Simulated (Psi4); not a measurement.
**BHLYP/6-31G(d) (spherical functions) run of C2H7AlO (SMILES C[CH2][AlH][OH])**

Aim: the energy change on altering one bond length of C2H7AlO at BHLYP/6-31G* (spherical functions), from 2 runs. Input form: a Python script.

Program for the calculation: Psi4 1.11.

2 further runs of the same task are left out: 2 set aside as unsound or not needed. Runs told in other sessions of the task aren't counted.

### 1 The structure to begin with

C2H7AlO: 11 atoms, total charge 0, spin state singlet. As SMILES, `C[CH2][AlH][OH]`. Geometry: relaxed at PBE0-D4/def2-TZVP. This is one conformer, not always the lowest.

Bond lengths: C1–C2 1.529 Å, C2–Al3 1.957 Å, Al3–O4 1.701 Å, C1–H5 1.094 Å, C1–H6 1.094 Å, C1–H7 1.094 Å, C2–H8 1.098 Å, C2–H9 1.098 Å, Al3–H10 1.582 Å, O4–H11 0.956 Å. Some angles: C1–C2–Al3 116.3°, C2–Al3–O4 121.1°, C1–C2–H8 110.2°, C1–C2–H9 110.2°, Al3–C2–H8 107.6°, Al3–C2–H9 107.6°, C2–C1–H5 111.7°, C2–C1–H6 112.3°, C2–C1–H7 111.7°, C2–Al3–H10 123.9°.

### 2 The energy at BHLYP/6-31G(d) (spherical functions)

job.py reads:

```python
import psi4

psi4.set_memory('2200 MB')
psi4.set_num_threads(1)
psi4.core.set_output_file('psi4.out', False)

m = psi4.geometry("""
C     -1.111600     0.829400     0.106400
C      0.175900     0.388000     0.802000
Al     1.254500    -0.947900    -0.137800
O      0.762600    -1.576800    -1.639300
H     -1.791000    -0.011900    -0.058700
H     -1.662600     1.575000     0.687600
H     -0.910600     1.273300    -0.872900
H     -0.049300    -0.010000     1.800700
H      0.818800     1.256800     0.997900
H      2.622300    -1.522700     0.412400
H     -0.043800    -1.310100    -2.077800
symmetry c1
no_reorient
no_com
""")

options = {'basis': '6-31G*', 'puream': True, 'e_convergence': 1e-09, 'd_convergence': 1e-08, 'scf_type': 'pk', 'dft_radial_points': 99, 'dft_spherical_points': 590}
psi4.set_options(options)

result, w = psi4.energy("bhhlyp", molecule=m, return_wfn=True)
psi4.oeprop(w, "LOWDIN_CHARGES", "DIPOLE", "MAYER_INDICES", title="BHHLYP")
print('E =', round(result, 9))
```

On the command line:

```console
$ python job.py
```

psi4.out, cut to the lines that bear on the results:

```text
[...]
  Running in c1 symmetry.
[...]
  Nuclear repulsion =  154.697806134129877
[...]
  Multiplicity = 1
[...]
  Nalpha       = 20
  Nbeta        = 20
[...]
    Number of basis functions: 74
[...]
   @RKS iter   1:  -397.69596721086981   -6.98245e-01   1.11148e-02 DIIS/ADIIS
[...]
   @RKS iter  11:  -398.00892046854335   -5.45697e-12   5.08119e-09 DIIS
[...]
    Orbital Energies [Eh]
    ---------------------
    Doubly Occupied:
       1A    -56.956641     2A    -19.664056     3A    -10.578751
       4A    -10.560911     5A     -4.413253     6A     -2.879271
       7A     -2.874524     8A     -2.872616     9A     -1.094285
      10A     -0.854005    11A     -0.699952    12A     -0.567830
      13A     -0.505267    14A     -0.490060    15A     -0.434808
      16A     -0.414520    17A     -0.406746    18A     -0.387002
      19A     -0.382467    20A     -0.315407
[...]
  @RKS Final Energy:  -398.00892046854335
   => Energetics <=
    Nuclear Repulsion Energy =            154.6978061341298769
    One-Electron Energy =                -855.5778724317133310
    Two-Electron Energy =                 323.9493700881290579
    DFT Exchange-Correlation Energy =     -21.0782242590890121
    Empirical Dispersion Energy =           0.0000000000000000
    VV10 Nonlocal Energy =                  0.0000000000000000
    Total Energy =                       -398.0089204685433515
[...]
 Multipole Moments:
 ------------------------------------------------------------------------------------
     Multipole            Electronic (a.u.)      Nuclear  (a.u.)        Total (a.u.)
 ------------------------------------------------------------------------------------
 L = 1.  Multiply by 2.5417464519 to convert [e a0] to [Debye]
 Dipole X            :        -30.4068082           29.8177996           -0.5890086
 Dipole Y            :         31.4522058          -30.9580603            0.4941455
 Dipole Z            :         16.3366898          -16.1877719            0.1489179
 Magnitude           :                                                    0.7831267
[...]
```

Standard output:

```text
E = -398.008920469
```

Wall time 15 s (1 thread of AMD EPYC 7R43 (Zen 3), shared host); peak memory 1.4 GiB.

### 3 The distorted shape at the same level

c2h7alo.xyz reads:

```xyz
11
C2H7AlO
C     -1.497879     0.961830    -0.102296
C      0.175900     0.388000     0.802000
Al     1.254500    -0.947900    -0.137800
O      0.762600    -1.576800    -1.639300
H     -2.177279     0.120530    -0.267396
H     -2.048879     1.707430     0.478904
H     -1.296879     1.405730    -1.081596
H     -0.049300    -0.010000     1.800700
H      0.818800     1.256800     0.997900
H      2.622300    -1.522700     0.412400
H     -0.043800    -1.310100    -2.077800
```

calc.py reads:

```python
import psi4

psi4.set_memory(2200000000)
psi4.set_num_threads(1)
psi4.core.set_output_file('run.log', False)

with open('c2h7alo.xyz') as f:
    atoms = ''.join(f.readlines()[2:])
geom = psi4.geometry('0 1\n' + atoms + 'symmetry c1\nno_reorient\nno_com')

psi4.set_options({
    'puream': True,
    'e_convergence': 1e-09,
    'd_convergence': 1e-08,
    'scf_type': 'pk',
    'dft_radial_points': 99,
    'dft_spherical_points': 590,
})

energy_value, wavefunction = psi4.energy('bhhlyp/6-31G*', return_wfn=True)
psi4.oeprop(wavefunction, 'QUADRUPOLE', 'DIPOLE', 'MULLIKEN_CHARGES', title='BHHLYP')
print('E =', round(energy_value, 9))
```

On the command line:

```console
$ python calc.py
```

run.log, cut to the lines that bear on the results:

```text
[...]
  Running in c1 symmetry.
[...]
  Nuclear repulsion =  147.506337387437128
[...]
  Multiplicity = 1
[...]
  Nalpha       = 20
  Nbeta        = 20
[...]
    Number of basis functions: 74
[...]
   @RKS iter   1:  -397.68403876193406   -1.10758e+00   1.03776e-02 DIIS/ADIIS
[...]
   @RKS iter  11:  -397.95195227404895   -8.52651e-12   5.18502e-09 DIIS
[...]
    Orbital Energies [Eh]
    ---------------------
    Doubly Occupied:
       1A    -56.959043     2A    -19.661015     3A    -10.604469
       4A    -10.588106     5A     -4.415066     6A     -2.881177
       7A     -2.876464     8A     -2.874389     9A     -1.091238
      10A     -0.794767    11A     -0.728277    12A     -0.565353
      13A     -0.476171    14A     -0.466922    15A     -0.436747
      16A     -0.424755    17A     -0.393683    18A     -0.379692
      19A     -0.365500    20A     -0.318866
[...]
  @RKS Final Energy:  -397.95195227404895
   => Energetics <=
    Nuclear Repulsion Energy =            147.5063373874371280
    One-Electron Energy =                -841.2309600861851777
    Two-Electron Energy =                 316.7808371795480866
    DFT Exchange-Correlation Energy =     -21.0081667548489861
    Empirical Dispersion Energy =           0.0000000000000000
    VV10 Nonlocal Energy =                  0.0000000000000000
    Total Energy =                       -397.9519522740489492
[...]
 Multipole Moments:
 ------------------------------------------------------------------------------------
     Multipole            Electronic (a.u.)      Nuclear  (a.u.)        Total (a.u.)
 ------------------------------------------------------------------------------------
 L = 1.  Multiply by 2.5417464519 to convert [e a0] to [Debye]
 Dipole X            :        -23.8380731           23.2481459           -0.5899272
 Dipole Y            :         29.2052733          -28.7057524            0.4995208
 Dipole Z            :         19.8933772          -19.7371765            0.1562007
 Magnitude           :                                                    0.7886278
 L = 2.  Multiply by 1.3450342976 to convert [e a0^2] to [Debye ang]
 Quadrupole XX       :       -228.6510682          203.3027240          -25.3483442
 Quadrupole XY       :        152.6956331         -149.2817329            3.4139003
[...]
```

On the terminal:

```text
E = -397.951952274
```

Run time: 15 s. Hardware: 1 thread of AMD EPYC 7R43 (Zen 3), shared host; peak memory 1.4 GiB.

### 4 Summary of results

At BHLYP/6-31G* (spherical functions):

| quantity | value |
| --- | --- |
| first shape: total energy | -398.00892 Eh |
| first shape: dipole moment | 1.99 D |
| first shape: HOMO energy | -8.58 eV |
| first shape: LUMO energy | 0.45 eV |
| first shape: HOMO–LUMO gap | 9.04 eV |
| distorted shape: total energy | -397.95195 Eh |
| distorted shape: dipole moment | 2.00 D |
| distorted shape: HOMO energy | -8.68 eV |
| distorted shape: LUMO energy | 0.50 eV |
| distorted shape: HOMO–LUMO gap | 9.17 eV |
| energy change with the C1–C2 bond stretched from 1.529 to 1.987 Å | 1.550 eV |

What this shows: With the C1–C2 bond stretched from 1.529 to 1.987 Å the energy rises by 1.55 eV (36 kcal/mol). The first shape isn't relaxed at this level, so the change isn't measured from a minimum.
